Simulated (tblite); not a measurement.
**CH3BFI (SMILES FCBI): IPEA1-xTB**

Aim: the energy change on altering one bond length of CH3BFI at IPEA1-xTB, from 2 runs. 

The calculation is run with tblite 0.8.0.

32 further runs of the same task are left out: 32 set aside as unsound or not needed.

## Step 1: The structure to begin with

CH3BFI: 7 atoms, total charge 0, spin state singlet. As SMILES, `FCBI`. Geometry: relaxed at GFN2-xTB. This is one conformer, not always the lowest.

Bond lengths: F1–C2 1.381 Å, C2–B3 1.575 Å, B3–I4 2.079 Å, C2–H5 1.099 Å, C2–H6 1.099 Å, B3–H7 1.168 Å. Angles: F1–C2–B3 115.6°, C2–B3–I4 122.6°, F1–C2–H5 106.1°, F1–C2–H6 106.1°, B3–C2–H5 111.1°, B3–C2–H6 111.2°, C2–B3–H7 117.6°, I4–B3–H7 119.8°, H5–C2–H6 106.1°.

## Step 2: Energy and gradient at IPEA1-xTB

job.py reads:

```python
import json
import numpy as np
from tblite.interface import Calculator

symbols = ["F", "C", "B", "I", "H", "H", "H"]
numbers = np.array([9, 6, 5, 53, 1, 1, 1])
positions = np.array([  # bohr
    [-0.321839, -3.075737, -1.012345],
    [-0.415948, -0.474831, -1.216643],
    [0.409485, 1.037894, 1.210351],
    [1.571251, -0.736067, 4.518449],
    [0.775770, 0.017140, -2.845663],
    [-2.364217, -0.009997, -1.765760],
    [0.345518, 3.241617, 1.111612],
])

xtb = Calculator("IPEA1-xTB", numbers, positions, charge=0, uhf=0)
xtb.set("verbosity", 0)
xtb.set("accuracy", 0.1)
xtb.add("spin-polarization", 1.0)
res = xtb.singlepoint()

print(f"Total energy: {res.get('energy') * 627.5095:.8f} kcal/mol")
eps = np.atleast_2d(res.get("orbital-energies")) * 27.211386
occ = np.atleast_2d(res.get("orbital-occupations"))
filled = occ.sum(axis=0) if eps.shape[0] == 1 else occ[0]
homo = np.nonzero(filled > 0.5)[0].max()
print("  MO   occupation   energy/eV")
for i in range(max(0, homo - 4), min(eps.shape[1], homo + 5)):
    print(f"{i + 1:4d} {filled[i]:10.4f} {eps[0, i]:12.4f}")
mu = res.get("dipole") * 2.541746
print(f"Dipole moment: {np.linalg.norm(mu):.4f} D, components " + " ".join(f"{c:.4f}" for c in mu))
q = res.get("charges")
g = res.get("gradient")
print("atom     charge      dE/dx        dE/dy        dE/dz   (Eh/bohr)")
for i, s in enumerate(symbols):
    print(f"{s:<2}{i + 1:<3} {q[i]:9.4f} {g[i, 0]:12.7f} {g[i, 1]:12.7f} {g[i, 2]:12.7f}")
print(f"gradient norm {np.linalg.norm(g):.6f} Eh/bohr")
out = {k: np.asarray(res.get(k)).tolist() for k in ("energy", "gradient", "charges", "dipole", "orbital-energies", "orbital-occupations")}
out.update(symbols=symbols, positions=(positions * 0.529177210903).tolist())
json.dump(out, open("results.json", "w"))
```

Launch:

```bash
$ python job.py
```

Output:

```text
Total energy: -9453.60797986 kcal/mol
  MO   occupation   energy/eV
   8     1.0000     -14.2048
   9     1.0000     -13.9286
  10     1.0000     -13.3105
  11     1.0000     -12.7125
  12     1.0000     -11.9390
  13     0.0000      -7.5121
  14     0.0000      -6.1450
  15     0.0000      -6.0487
  16     0.0000      -2.6886
Dipole moment: 2.2097 D, components -0.1691 2.1571 -0.4486
atom     charge      dE/dx        dE/dy        dE/dz   (Eh/bohr)
F 1     -0.2163   -0.0009865    0.0050117   -0.0028946
C 2      0.0479    0.0000750   -0.0035074    0.0012071
B 3     -0.0222    0.0061691   -0.0042966    0.0167355
I 4      0.0614   -0.0074795    0.0159399   -0.0209563
H 5      0.0732    0.0005817    0.0003382    0.0017756
H 6      0.0732    0.0007736    0.0003750    0.0017120
H 7     -0.0172    0.0008667   -0.0138608    0.0024207
gradient norm 0.036606 Eh/bohr
```

Run time: 0.14 s. Hardware: 1 thread of Intel Xeon at 2.70GHz, shared host.

## Step 3: The distorted shape at the same level

script.py reads:

```python
# IPEA1-xTB energy and gradient
import json
import numpy as np
from tblite.interface import Calculator

symbols = ["F", "C", "B", "I", "H", "H", "H"]
numbers = np.array([9, 6, 5, 53, 1, 1, 1])
positions = np.array([
    [-0.165232, -1.802540, -0.527872],
    [-0.215032, -0.426200, -0.635982],
    [0.221768, 0.374300, 0.648328],
    [0.836548, -0.564440, 2.398898],
    [0.415598, -0.165860, -1.498022],
    [-1.246012, -0.180220, -0.926562],
    [0.182840, 1.715390, 0.588240],
]) / 0.529177210903  # angstrom to bohr

calc = Calculator("IPEA1-xTB", numbers, positions, charge=0, uhf=0)
calc.set("accuracy", 0.1)
calc.add("spin-polarization", 1.0)
sp = calc.singlepoint()

print(f"total energy: {sp.get('energy') * 2625.4996:.8f} kJ/mol")
eps = np.atleast_2d(sp.get("orbital-energies")) * 27.211386
occ = np.atleast_2d(sp.get("orbital-occupations"))
filled = occ.sum(axis=0) if eps.shape[0] == 1 else occ[0]
homo = np.nonzero(filled > 0.5)[0].max()
print("  MO   occupation   energy/eV")
for i in range(max(0, homo - 4), min(eps.shape[1], homo + 5)):
    print(f"{i + 1:4d} {filled[i]:10.4f} {eps[0, i]:12.4f}")
mu = sp.get("dipole") * 2.541746
print(f"|mu|: {np.linalg.norm(mu):.4f} D, components " + " ".join(f"{c:.4f}" for c in mu))
q = sp.get("charges")
g = sp.get("gradient")
print("atom     charge      dE/dx        dE/dy        dE/dz   (Eh/bohr)")
for i, s in enumerate(symbols):
    print(f"{s:<2}{i + 1:<3} {q[i]:9.4f} {g[i, 0]:12.7f} {g[i, 1]:12.7f} {g[i, 2]:12.7f}")
print(f"gradient norm {np.linalg.norm(g):.6f} Eh/bohr")
out = {k: np.asarray(sp.get(k)).tolist() for k in ("energy", "gradient", "charges", "dipole", "orbital-energies", "orbital-occupations")}
out.update(symbols=symbols, positions=(positions * 0.529177210903).tolist())
json.dump(out, open("results.json", "w"))
```

Launch:

```bash
$ python script.py
```

Output:

```text
------------------------------------------------------------
  cycle        total energy    energy error   density error
------------------------------------------------------------
      1     -15.00158225130  -1.5109642E+01   3.1092682E-01
      2     -15.03785868029  -3.6276429E-02   2.0914150E-01
      3     -15.00924266991   2.8616010E-02   8.7543473E-02
      4     -15.05290048997  -4.3657820E-02   1.3354836E-02
      5     -15.05372629505  -8.2580508E-04   5.7647381E-03
      6     -15.05390542815  -1.7913310E-04   1.2510666E-03
      7     -15.05391068174  -5.2535890E-06   1.2280050E-03
      8     -15.05391563956  -4.9578263E-06   5.1573939E-04
      9     -15.05391672441  -1.0848468E-06   5.5516846E-05
     10     -15.05391673916  -1.4751215E-08   1.5804494E-06
------------------------------------------------------------

 total:                                   0.005 sec
total energy: -39524.05237710 kJ/mol
  MO   occupation   energy/eV
   8     1.0000     -14.1572
   9     1.0000     -13.9488
  10     1.0000     -13.3248
  11     1.0000     -12.7437
  12     1.0000     -11.9773
  13     0.0000      -7.5224
  14     0.0000      -6.3276
  15     0.0000      -6.0605
  16     0.0000      -2.7225
|mu|: 1.9171 D, components -0.1491 1.8688 -0.4010
atom     charge      dE/dx        dE/dy        dE/dz   (Eh/bohr)
F 1     -0.2135   -0.0014143    0.0039236   -0.0041658
C 2      0.0484    0.0004766   -0.0077427    0.0022280
B 3     -0.0152    0.0076995   -0.0806644    0.0182023
I 4      0.0643   -0.0067455    0.0131061   -0.0189219
H 5      0.0719    0.0006446    0.0003835    0.0015980
H 6      0.0718    0.0006136    0.0004199    0.0016132
H 7     -0.0277   -0.0012745    0.0705739   -0.0005538
gradient norm 0.112078 Eh/bohr
```

Run time: 0.14 s. Hardware: 1 thread of Intel Xeon at 2.70GHz, shared host.

## Step 4: Results

Level: IPEA1-xTB.

```
                                                         quantity         value
                                        first shape: total energy  -15.06528 Eh
                                       first shape: dipole moment        2.21 D
                                         first shape: HOMO energy     -11.94 eV
                                         first shape: LUMO energy      -7.51 eV
                                       first shape: HOMO–LUMO gap       4.43 eV
                            first shape: largest force on an atom    1.407 eV/Å
                                    distorted shape: total energy  -15.05392 Eh
                                   distorted shape: dipole moment        1.92 D
                                     distorted shape: HOMO energy     -11.98 eV
                                     distorted shape: LUMO energy      -7.52 eV
                                   distorted shape: HOMO–LUMO gap       4.45 eV
                        distorted shape: largest force on an atom    4.271 eV/Å
energy change with the B3–H7 bond stretched from 1.168 to 1.343 Å      0.309 eV
```

In words: With the B3–H7 bond stretched from 1.168 to 1.343 Å the energy rises by 0.31 eV (7.1 kcal/mol). The first shape isn't relaxed at this level, so the change isn't measured from a minimum. The largest force (first shape) is 1.41 eV/Å: the shape isn't a stationary point for this species at this level. Mulliken charges (distorted shape) run from -0.21 on F1 to +0.07 on H5.
